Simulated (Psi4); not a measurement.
# SiHBrO (SMILES O[Si]Br) at wB97X/aug-cc-pVDZ

What is the vertical singlet–triplet gap of SiHBrO at wB97X/aug-cc-pVDZ? 

Program for the calculation: Psi4 1.11.

## (1) The system as given

SiHBrO has 4 atoms, charge 0, and is taken as a singlet. SMILES: `O[Si]Br`. The coordinates come from a PBE0-D4/def2-TZVP relaxation.

Bond lengths: O1–Si2 1.636 Å, Si2–Br3 2.289 Å, O1–H4 0.963 Å. Angles: O1–Si2–Br3 101.2°, Si2–O1–H4 120.7°.

## (2) Energy and gradient at wB97X/aug-cc-pVDZ

Input file run.py:

```python
import psi4

psi4.set_memory(1600000000)
psi4.set_num_threads(1)
psi4.set_output_file('run.log', False)

geom = psi4.geometry("""
O
Si 1 1.635526
Br 2 2.28935 1 101.23745
H 1 0.962708 2 120.67058 3 0.01005
symmetry c1
""")

psi4.set_options({
    'basis': 'aug-cc-pVDZ',
    'reference': 'rks',
    'puream': True,
    'e_convergence': 1e-09,
    'd_convergence': 1e-08,
    'scf_type': 'pk',
    'dft_radial_points': 99,
    'dft_spherical_points': 590,
})

energy_value, wavefunction = psi4.gradient('WB97X', molecule=geom, return_wfn=True)
psi4.oeprop(wavefunction, 'LOWDIN_CHARGES', 'MAYER_INDICES', 'WIBERG_LOWDIN_INDICES', title='WB97X')
print('gradient / Eh bohr^-1')
print(energy_value.np.round(6))
print(f'energy = {wavefunction.energy():.10f} Eh')
for k, v in sorted(psi4.core.scalar_variables().items()):
    print(f'{k:45s} {v:18.10f}')
```

Started as:

```bash
$ python run.py
```

run.log:

```text
[...]
  Running in c1 symmetry.
[...]
  Nuclear repulsion =  211.840037672564478
[...]
  Multiplicity = 1
[...]
  Nalpha       = 29
  Nbeta        = 29
[...]
    Number of basis functions: 95
[...]
   @RKS iter   1: -2939.26431134504764   -1.75338e+00   8.99939e-03 DIIS/ADIIS
[...]
   @RKS iter  12: -2939.52098372067803   -1.36424e-12   4.85644e-09 DIIS
[...]
    Orbital Energies [Eh]
    ---------------------
    Doubly Occupied:
       1A   -482.655296     2A    -66.220781     3A    -62.536278
       4A    -56.352591     5A    -56.351431     6A    -56.350983
       7A    -19.257560     8A     -8.801603     9A     -6.630237
      10A     -6.625241    11A     -6.623729    12A     -5.457444
      13A     -3.815888    14A     -3.813786    15A     -3.808796
      16A     -2.751637    17A     -2.750500    18A     -2.749349
      19A     -2.745389    20A     -2.745321    21A     -1.172724
      22A     -0.901974    23A     -0.702077    24A     -0.570732
      25A     -0.499765    26A     -0.488230    27A     -0.409286
      28A     -0.405867    29A     -0.361456
[...]
  @RKS Final Energy: -2939.52098372067803
   => Energetics <=
    Nuclear Repulsion Energy =            211.8400376725644776
    One-Electron Energy =               -4509.2028712364181047
    Two-Electron Energy =                1452.4190557451609038
    DFT Exchange-Correlation Energy =     -94.5772059019853515
    Empirical Dispersion Energy =           0.0000000000000000
    VV10 Nonlocal Energy =                  0.0000000000000000
    Total Energy =                      -2939.5209837206775774
[...]
 Multipole Moments:
 ------------------------------------------------------------------------------------
     Multipole            Electronic (a.u.)      Nuclear  (a.u.)        Total (a.u.)
 ------------------------------------------------------------------------------------
 L = 1.  Multiply by 2.5417464519 to convert [e a0] to [Debye]
 Dipole X            :          0.0000497           -0.0001450           -0.0000952
 Dipole Y            :         -7.3274212            7.4216220            0.0942008
 Dipole Z            :          4.9492725           -5.3450119           -0.3957394
 Magnitude           :                                                    0.4067966
[...]
  -Total Gradient:
     Atom            X                  Y                   Z
    ------   -----------------  -----------------  -----------------
       1        0.000003502970     0.000705283980     0.025280824078
       2       -0.000002007685    -0.005016959396    -0.025859676307
       3        0.000000929435     0.003785039857    -0.000170956708
       4       -0.000002415249     0.000505154758     0.001082395515
[...]
```

On the terminal:

```text
gradient / Eh bohr^-1
[[ 4.0000e-06  7.0500e-04  2.5281e-02]
 [-2.0000e-06 -5.0170e-03 -2.5860e-02]
 [ 1.0000e-06  3.7850e-03 -1.7100e-04]
 [-2.0000e-06  5.0500e-04  1.0820e-03]]
energy = -2939.5209837207 Eh
CURRENT ENERGY                                  -2939.5209837207
CURRENT REFERENCE ENERGY                        -2939.5209837207
DD SOLVATION ENERGY                                 0.0000000000
DFT FUNCTIONAL TOTAL ENERGY                     -2939.5209837207
DFT TOTAL ENERGY                                -2939.5209837207
DFT VV10 ENERGY                                     0.0000000000
DFT XC ENERGY                                     -94.5772059020
GRID ELECTRONS ALPHA                               28.9999999988
GRID ELECTRONS BETA                                28.9999999988
GRID ELECTRONS TOTAL                               57.9999999975
NUCLEAR REPULSION ENERGY                          211.8400376726
ONE-ELECTRON ENERGY                             -4509.2028712364
PCM POLARIZATION ENERGY                             0.0000000000
PE ENERGY                                           0.0000000000
SCF ITERATION ENERGY                            -2939.5209837207
SCF ITERATIONS                                     12.0000000000
SCF TOTAL ENERGY                                -2939.5209837207
TWO-ELECTRON ENERGY                              1452.4190557452
XC GRID RADIAL POINTS                              99.0000000000
XC GRID SPHERICAL POINTS                          590.0000000000
XC GRID TOTAL POINTS                           227051.0000000000
```

It took 3.3 min on 1 thread of Intel Xeon Platinum 8259CL at 2.50GHz (Skylake/Cascade Lake), shared host; peak memory 0.95 GiB.

## (3) The triplet

Input file job.inp:

```
memory 1600 mb

molecule {
  0 3
  O     -1.67278557     0.87891162    -0.85888052
  Si    -1.11588328    -1.51102501     1.02007416
  Br     3.19855044    -1.37042939     1.30693459
  H     -0.30500180     1.88859229    -1.50648967
  units au
  symmetry c1
}

set {
  reference            uks
  puream               true
  e_convergence        1e-09
  d_convergence        1e-08
  scf_type             pk
  dft_radial_points    99
  dft_spherical_points 590
  maxiter              200
}

result, w = gradient("wb97x/aug-cc-pVDZ", return_wfn=True)
```

Started as:

```bash
$ psi4 -n 1 job.inp job.out
```

job.out:

```text
[...]
  Running in c1 symmetry.
[...]
  Nuclear repulsion =  211.840014063699073
[...]
  Multiplicity = 3
[...]
  Nalpha       = 30
  Nbeta        = 28
[...]
    Number of basis functions: 95
[...]
   @UKS iter   1: -2939.14876328269838   -1.63783e+00   8.99099e-03 DIIS/ADIIS
[...]
   @UKS iter  15: -2939.41310707107095   -4.54747e-12   5.44713e-09 DIIS
[...]
   @S^2 Observed:                2.004767687E+00
[...]
    Orbital Energies [Eh]
    ---------------------
    Alpha Occupied:
       1A   -482.676658     2A    -66.223984     3A    -62.556735
       4A    -56.374639     5A    -56.371318     6A    -56.371232
       7A    -19.243231     8A     -8.821673     9A     -6.654166
      10A     -6.643020    11A     -6.642321    12A     -5.463461
      13A     -3.822087    14A     -3.819892    15A     -3.818304
      16A     -2.774357    17A     -2.771661    18A     -2.771046
      19A     -2.762519    20A     -2.762518    21A     -1.163854
      22A     -0.920440    23A     -0.705409    24A     -0.581140
      25A     -0.500214    26A     -0.497299    27A     -0.425548
      28A     -0.422332    29A     -0.408955    30A     -0.258080
    Alpha Virtual:
[...]
  @UKS Final Energy: -2939.41310707107095
   => Energetics <=
    Nuclear Repulsion Energy =            211.8400140636990727
    One-Electron Energy =               -4508.5244672141961928
    Two-Electron Energy =                1451.8499737383885986
    DFT Exchange-Correlation Energy =     -94.5786276589618211
    Empirical Dispersion Energy =           0.0000000000000000
    VV10 Nonlocal Energy =                  0.0000000000000000
    Total Energy =                      -2939.4131070710709537
[...]
 Multipole Moments:
 ------------------------------------------------------------------------------------
     Multipole            Electronic (a.u.)      Nuclear  (a.u.)        Total (a.u.)
 ------------------------------------------------------------------------------------
 L = 1.  Multiply by 2.5417464519 to convert [e a0] to [Debye]
 Dipole X            :          8.1580419           -8.2434265           -0.0853846
 Dipole Y            :         -2.6255184            2.7469021            0.1213838
 Dipole Z            :          2.7540945           -2.8548365           -0.1007420
 Magnitude           :                                                    0.1793698
[...]
  -Total Gradient:
     Atom            X                  Y                   Z
    ------   -----------------  -----------------  -----------------
       1        0.021959231357    -0.027577113121     0.023097745796
       2       -0.026958382391     0.014182432100    -0.013310230632
       3        0.003755726735     0.009004772431    -0.006545222400
       4        0.001334657727     0.004153455087    -0.003053077900
[...]
```

It took 3.5 min on 1 thread of Intel Xeon Platinum 8259CL at 2.50GHz (Skylake/Cascade Lake), shared host; peak memory 0.96 GiB.

## (4) What came out

At wB97X/aug-cc-pVDZ:

| quantity | value |
| --- | --- |
| singlet: total energy | -2939.52098 Eh |
| singlet: dipole moment | 1.03 D |
| singlet: HOMO energy | -9.84 eV |
| singlet: LUMO energy | -0.24 eV |
| singlet: HOMO–LUMO gap | 9.60 eV |
| singlet: largest force on an atom | 1.355 eV/Å |
| triplet: total energy | -2939.41311 Eh |
| triplet: dipole moment | 0.46 D |
| triplet: HOMO energy (highest over α and β) | -7.02 eV |
| triplet: LUMO energy (lowest over α and β) | -3.84 eV |
| triplet: ⟨S²⟩ | 2.005 |
| triplet: largest force on an atom | 2.167 eV/Å |
| vertical energy of the triplet above the singlet | 2.935 eV |

**Reading.** At this shape the triplet lies 2.94 eV (283 kJ/mol) above the singlet. The largest force (singlet) is 1.35 eV/Å: the shape isn't a stationary point for this species at this level.
